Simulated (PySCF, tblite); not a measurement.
# C4H11BF2Ge: infrared bands, NMR shifts and electronic excitations in gas and solvents, part 2 of 2

tblite 0.8.0 and PySCF 2.14.0. Atoms count from 0.

## Step 7: Nuclear shieldings: KT3/pcSseg-1

Job settings and geometry (Å):

```
{"job": {"kind": "nmr", "xc": "KT3", "basis": "pcSseg-1", "pop": false}, "charge": 0, "multiplicity": 1}
C     -0.113014     0.960064    -1.317363
C     -0.503398     0.140994    -0.087468
C     -1.732433     0.745627     0.587946
C     -0.779844    -1.308876    -0.485396
Ge     1.011510     0.168981     1.203109
B      2.630686    -0.762135     0.307011
F      3.253042    -0.203550    -0.716047
F      3.055533    -1.960496     0.658223
H      0.093646     2.011114    -1.061111
H      0.782524     0.555211    -1.815218
H     -0.934358     0.954792    -2.056073
H     -1.558011     1.788034     0.898068
H     -2.031476     0.173180     1.480225
H     -2.590086     0.746465    -0.108788
H     -1.637047    -1.358275    -1.180282
H      0.080835    -1.768363    -0.999266
H     -1.024811    -1.937192     0.385778
H      0.608273    -0.566062     2.498022
H      1.357795     1.634018     1.544501
```

With the program's defaults for keys left out, this is: GIAO KT3/pcSseg-1 NMR shielding, non-relativistic, gas phase.

The log of the run:

```text
coarse grid: 71112 points
cycle   1  E = -2473.6467430717  dE = -1.640e-01  |g| = 1.066e+00  |ddm| = 3.834e+00
cycle   2  E = -2473.2062379322  dE =  4.405e-01  |g| = 1.846e+00  |ddm| = 2.097e+00
cycle   3  E = -2473.8244741809  dE = -6.182e-01  |g| = 1.873e-01  |ddm| = 1.510e+00
cycle   4  E = -2473.8309288348  dE = -6.455e-03  |g| = 7.895e-02  |ddm| = 2.119e-01
cycle   5  E = -2473.8322583924  dE = -1.330e-03  |g| = 1.719e-02  |ddm| = 6.792e-02
cycle   6  E = -2473.8323193271  dE = -6.093e-05  |g| = 6.642e-03  |ddm| = 2.253e-02
cycle   7  E = -2473.8323294210  dE = -1.009e-05  |g| = 2.047e-03  |ddm| = 7.844e-03
cycle   8  E = -2473.8323302942  dE = -8.732e-07  |g| = 3.716e-04  |ddm| = 2.342e-03
final grid: 151384 points
cycle   9  E = -2473.8320357959  dE = -1.693e-07  |g| = 5.739e-04  |ddm| = 3.343e-03
cycle  10  E = -2473.8320356586  dE =  1.374e-07  |g| = 1.065e-03  |ddm| = 1.261e-03
cycle  11  E = -2473.8320358598  dE = -2.012e-07  |g| = 1.063e-04  |ddm| = 7.358e-04
cycle  12  E = -2473.8320358623  dE = -2.564e-09  |g| = 2.273e-05  |ddm| = 1.279e-04
cycle  13  E = -2473.8320358624  dE = -6.912e-11  |g| = 7.026e-06  |ddm| = 1.958e-05
converged SCF energy = -2473.8320358624

GIAO shielding tensors (ppm)
atom      isotropic    diamagn.    paramagn.     s11        s22        s33       span
  0 C      152.420     248.339     -95.919    136.949    138.641    181.671     44.722
  1 C      153.974     248.602     -94.628    150.553    152.070    159.298      8.745
  2 C      151.017     247.351     -96.334    133.190    137.785    182.075     48.885
  3 C      151.286     248.499     -97.213    133.746    138.899    181.212     47.465
  4 Ge    1529.404    2764.893   -1235.490   1439.156   1486.876   1662.178    223.022
  5 B       72.574     196.341    -123.767     48.620     81.050     88.053     39.433
  6 F      187.495     470.733    -283.238    -28.294    272.959    317.818    346.112
  7 F      180.774     467.968    -287.194    -36.468    266.117    312.673    349.140
  8 H       30.016      31.849      -1.832     26.100     27.932     36.016      9.916
  9 H       29.904      32.354      -2.451     24.964     29.399     35.349     10.385
 10 H       30.410      31.263      -0.854     26.993     27.570     36.666      9.672
 11 H       29.994      31.193      -1.199     25.756     28.117     36.108     10.352
 12 H       29.995      31.232      -1.237     25.739     28.158     36.088     10.350
 13 H       30.398      30.661      -0.263     26.978     27.469     36.747      9.769
 14 H       30.381      31.331      -0.949     26.949     27.525     36.670      9.721
 15 H       30.216      32.571      -2.355     25.689     29.419     35.542      9.853
 16 H       29.925      31.987      -2.062     25.926     28.016     35.833      9.907
 17 H       27.843      31.195      -3.352     22.008     23.337     38.183     16.175
 18 H       27.763      30.974      -3.211     22.171     23.177     37.942     15.772
```

It took 92 s on 1 thread of Arm Neoverse N1, shared host; peak memory 0.8 GiB.

This run: δ C0 30.7, C1 28.3, Ge4 -209, B5 27.9, H17 3.52, H8 1.18 ppm (means over like atoms).

## Step 8: Nuclear shieldings: PBE0/pcSseg-1 in benzene

The job, as its differences from that of step 7:

```diff
@@ -1,2 +1,2 @@
-{"job": {"kind": "nmr", "xc": "KT3", "basis": "pcSseg-1", "pop": false}, "charge": 0, "multiplicity": 1}
+{"job": {"kind": "nmr", "xc": "PBE0", "basis": "pcSseg-1", "solvent": "benzene", "pop": true}, "charge": 0, "multiplicity": 1}
 C     -0.113014     0.960064    -1.317363
```

With the program's defaults for keys left out, this is: GIAO PBE0/pcSseg-1 NMR shielding, non-relativistic, IEF-PCM benzene.

The log of the run:

```text
coarse grid: 71112 points
cycle   1  E = -2459.6447621748  dE = -1.030e-01  |g| = 1.067e+00  |ddm| = 3.811e+00
cycle   2  E = -2459.5491444448  dE =  9.562e-02  |g| = 1.281e+00  |ddm| = 1.225e+00
cycle   3  E = -2459.7654060487  dE = -2.163e-01  |g| = 1.375e-01  |ddm| = 7.988e-01
cycle   4  E = -2459.7682343078  dE = -2.828e-03  |g| = 4.919e-02  |ddm| = 1.026e-01
cycle   5  E = -2459.7685591236  dE = -3.248e-04  |g| = 5.838e-03  |ddm| = 3.169e-02
cycle   6  E = -2459.7685661967  dE = -7.073e-06  |g| = 1.869e-03  |ddm| = 9.050e-03
final grid: 151384 points
cycle   7  E = -2459.7683367315  dE =  5.198e-07  |g| = 2.533e-03  |ddm| = 5.075e-03
cycle   8  E = -2459.7683351246  dE =  1.607e-06  |g| = 3.704e-03  |ddm| = 5.786e-03
cycle   9  E = -2459.7683382576  dE = -3.133e-06  |g| = 1.949e-04  |ddm| = 3.282e-03
cycle  10  E = -2459.7683382664  dE = -8.844e-09  |g| = 4.906e-05  |ddm| = 2.277e-04
cycle  11  E = -2459.7683382666  dE = -2.142e-10  |g| = 4.481e-06  |ddm| = 2.606e-05
converged SCF energy = -2459.7683382666

GIAO shielding tensors (ppm)
atom      isotropic    diamagn.    paramagn.     s11        s22        s33       span
  0 C      154.352     248.386     -94.034    139.141    140.323    183.592     44.450
  1 C      159.040     246.325     -87.285    155.690    157.280    164.151      8.461
  2 C      153.030     247.408     -94.378    135.462    139.558    184.069     48.607
  3 C      153.243     248.566     -95.323    135.768    140.777    183.185     47.417
  4 Ge    1532.584    2760.423   -1227.839   1437.297   1488.030   1672.425    235.128
  5 B       68.121     194.823    -126.702     36.262     80.929     87.173     50.911
  6 F      195.082     469.196    -274.115    -25.434    276.469    334.211    359.645
  7 F      189.403     466.609    -277.206    -32.268    270.947    329.531    361.799
  8 H       29.968      31.552      -1.584     25.868     27.740     36.296     10.428
  9 H       29.904      31.925      -2.021     24.734     29.285     35.693     10.960
 10 H       30.307      31.127      -0.820     26.568     27.401     36.953     10.385
 11 H       29.961      30.922      -0.962     25.489     27.979     36.414     10.926
 12 H       29.966      30.949      -0.983     25.465     28.029     36.403     10.937
 13 H       30.324      30.573      -0.249     26.590     27.328     37.056     10.466
 14 H       30.286      31.196      -0.910     26.542     27.348     36.966     10.424
 15 H       30.195      32.097      -1.902     25.455     29.277     35.854     10.399
 16 H       29.892      31.657      -1.765     25.697     27.844     36.135     10.438
 17 H       27.660      30.751      -3.091     21.648     23.015     38.317     16.669
 18 H       27.579      30.542      -2.963     21.810     22.838     38.090     16.281
```

Run time: 82 s. Hardware: 1 thread of Arm Neoverse N1, shared host; peak memory 1.1 GiB.

This run: δ C0 31.3, C1 25.8, Ge4 -203, B5 32.9, H17 3.64, H8 1.17 ppm (means over like atoms).

## Step 9: NMR shieldings: PBE0/pcSseg-1 in dimethylsulfoxide

The job, as its differences from that of step 8:

```diff
@@ -1,2 +1,2 @@
-{"job": {"kind": "nmr", "xc": "PBE0", "basis": "pcSseg-1", "solvent": "benzene", "pop": true}, "charge": 0, "multiplicity": 1}
+{"job": {"kind": "nmr", "xc": "PBE0", "basis": "pcSseg-1", "solvent": "dimethylsulfoxide", "pop": false}, "charge": 0, "multiplicity": 1}
 C     -0.113014     0.960064    -1.317363
```

Method: GIAO PBE0/pcSseg-1 NMR shielding, non-relativistic, IEF-PCM dimethylsulfoxide.

The log of the run:

```text
coarse grid: 71112 points
cycle   1  E = -2459.6480863909  dE = -1.060e-01  |g| = 1.064e+00  |ddm| = 3.810e+00
cycle   2  E = -2459.5594530387  dE =  8.863e-02  |g| = 1.263e+00  |ddm| = 1.210e+00
cycle   3  E = -2459.7674653447  dE = -2.080e-01  |g| = 1.314e-01  |ddm| = 7.790e-01
cycle   4  E = -2459.7699628081  dE = -2.497e-03  |g| = 4.835e-02  |ddm| = 9.455e-02
cycle   5  E = -2459.7702741367  dE = -3.113e-04  |g| = 5.055e-03  |ddm| = 3.024e-02
cycle   6  E = -2459.7702792664  dE = -5.130e-06  |g| = 1.528e-03  |ddm| = 7.839e-03
final grid: 151384 points
cycle   7  E = -2459.7700502235  dE =  1.449e-07  |g| = 1.965e-03  |ddm| = 4.318e-03
cycle   8  E = -2459.7700494979  dE =  7.257e-07  |g| = 2.750e-03  |ddm| = 4.320e-03
cycle   9  E = -2459.7700510833  dE = -1.585e-06  |g| = 1.777e-04  |ddm| = 2.362e-03
cycle  10  E = -2459.7700510901  dE = -6.747e-09  |g| = 4.754e-05  |ddm| = 1.837e-04
cycle  11  E = -2459.7700510903  dE = -2.483e-10  |g| = 3.626e-06  |ddm| = 2.877e-05
converged SCF energy = -2459.7700510903

GIAO shielding tensors (ppm)
atom      isotropic    diamagn.    paramagn.     s11        s22        s33       span
  0 C      154.790     248.616     -93.825    139.650    140.645    184.076     44.426
  1 C      158.623     246.072     -87.449    155.141    156.599    164.129      8.988
  2 C      153.481     247.623     -94.143    135.991    139.906    184.545     48.553
  3 C      153.759     248.777     -95.018    136.366    141.223    183.687     47.321
  4 Ge    1532.776    2760.495   -1227.720   1437.272   1487.721   1673.334    236.062
  5 B       68.011     194.703    -126.692     35.152     80.942     87.939     52.787
  6 F      198.812     469.341    -270.528    -19.123    280.617    334.943    354.066
  7 F      193.571     466.795    -273.224    -25.104    275.495    330.322    355.426
  8 H       29.958      31.572      -1.614     25.862     27.724     36.287     10.425
  9 H       29.912      31.983      -2.071     24.744     29.292     35.701     10.957
 10 H       30.268      31.122      -0.855     26.508     27.367     36.927     10.419
 11 H       29.944      30.926      -0.983     25.461     27.962     36.409     10.949
 12 H       29.950      30.955      -1.005     25.439     28.015     36.396     10.957
 13 H       30.294      30.571      -0.276     26.542     27.306     37.035     10.492
 14 H       30.263      31.197      -0.933     26.499     27.331     36.960     10.461
 15 H       30.132      32.057      -1.924     25.375     29.210     35.812     10.436
 16 H       29.879      31.664      -1.785     25.674     27.832     36.131     10.457
 17 H       27.691      30.822      -3.131     21.692     23.052     38.328     16.636
 18 H       27.595      30.595      -3.000     21.837     22.852     38.097     16.260
```

Run time: 77 s. Hardware: 1 thread of Arm Neoverse N1, shared host; peak memory 1.1 GiB.

In short: δ C0 31.5, C1 26.9, Ge4 -204, B5 33.3, H17 3.60, H8 1.17 ppm (means over like atoms).

## Step 10: Side by side: NMR shifts

Shifts (ppm), means over like atoms, with basis size and wall time:

| run | C0 | C1 | H17 | H8 | Ge4 | B5 | F6 | functions | time |
| --- | --- | --- | --- | --- | --- | --- | --- | --- | --- |
| PBE0/pcSseg-1 | 31.2 | 24.9 | 3.66 | 1.16 | -202 | 32.5 | -11.5 | 215 | 96 s |
| KT3/pcSseg-1 | 30.7 | 28.3 | 3.52 | 1.18 | -209 | 27.9 | -34.7 | 215 | 92 s |
| PBE0/pcSseg-1 in benzene | 31.3 | 25.8 | 3.64 | 1.17 | -203 | 32.9 | -13.5 | 215 | 82 s |
| PBE0/pcSseg-1 in dimethylsulfoxide | 31.5 | 26.9 | 3.60 | 1.17 | -204 | 33.3 | -15.6 | 215 | 77 s |

The continuum's effect on the ground state:

```
          solvent      ε  polarisation energy (Eh)  μ (D)
          benzene   2.27                   -0.0015   1.67
dimethylsulfoxide  46.83                   -0.0034   1.80
```

## Step 11: What came out

The summary covers parts 1 to 2.

| quantity | value |
| --- | --- |
| strongest single infrared mode (GFN2-xTB) | 2028 cm⁻¹, 520 km/mol |
| zero-point energy (GFN2-xTB) | 90.0 kcal/mol |
| point group | C1 |
| rotational constants (main isotopes) | 2.08, 0.90, 0.83 GHz |
| ¹³C shifts against TMS (PBE0/pcSseg-1, means over atoms taken as alike) | 31.2, 24.9 ppm |
| ¹H shifts against TMS (PBE0/pcSseg-1, means over atoms taken as alike) | 3.66, 1.16 ppm |
| ⁷³Ge shifts against GeMe4 (PBE0/pcSseg-1) | -202 ppm |
| ¹¹B shifts against BF3·OEt2 (PBE0/pcSseg-1) | 32.5 ppm |
| ¹⁹F shifts against CFCl3 (PBE0/pcSseg-1, means over atoms taken as alike) | -11.5 ppm |
| surface potential, least and greatest | -0.65 V and 1.57 V |
| lowest singlet (PBE0/def2-SVPD) | 5.77 eV (215 nm), f = 0.105 |
| brightest single state of those computed | state 3, 7.08 eV, f = 0.156 |
| lowest triplet | 4.81 eV |
| vertical ionisation energy (ΔSCF) | 9.54 eV |
| range of the shift of F6 (PBE0/pcSseg-1 runs) | -15.6 to -11.5 ppm |

Over 74 steps the energy fell by 0.789 eV; of the close pairs, B5–F6 changed most, 1.449 to 1.316 Å (GFN2-xTB). All 51 modes are real, so the xTB geometry is a minimum. The strongest single mode, at 2028 cm⁻¹, moves mainly H17 and H18. Unscaled tight-binding wavenumbers are off by several per cent, some by more. Its intensities can rank the bands wrongly. The optimisation took 6 steps and gained 0.252 eV; among the close pairs (by a distance rule), Ge4–B5 changed most, from 2.018 to 2.072 Å (PBE0/def2-SVP). At PBE0/pcSseg-1: The largest span, 366 ppm, is at F6, F7, where the paramagnetic term is -279 ppm. By nearest atom (PBE0/pcSseg-1), the HOMO sits on C1 32 %; Ge4 19 % and the LUMO on B5 47 %; F6, F7 about 9 % each. The first singlet state (HOMO→LUMO 0.97) lies at 5.77 eV and is bright; of the 10 states computed, the strongest absorption comes from state 3 at 7.08 eV. The lowest triplet lies 0.96 eV below the lowest singlet (triplets in Tamm-Dancoff, singlets in full TDDFT). ΔSCF puts the ionisation energy at 9.54 eV, 1.77 eV above −ε(HOMO). The continuum holds electrostatics alone: no hydrogen bonds to the solvent, and the gas-phase geometry is kept. Spin-orbit coupling is left out, which matters for shieldings and couplings at and beside the heavy atoms.
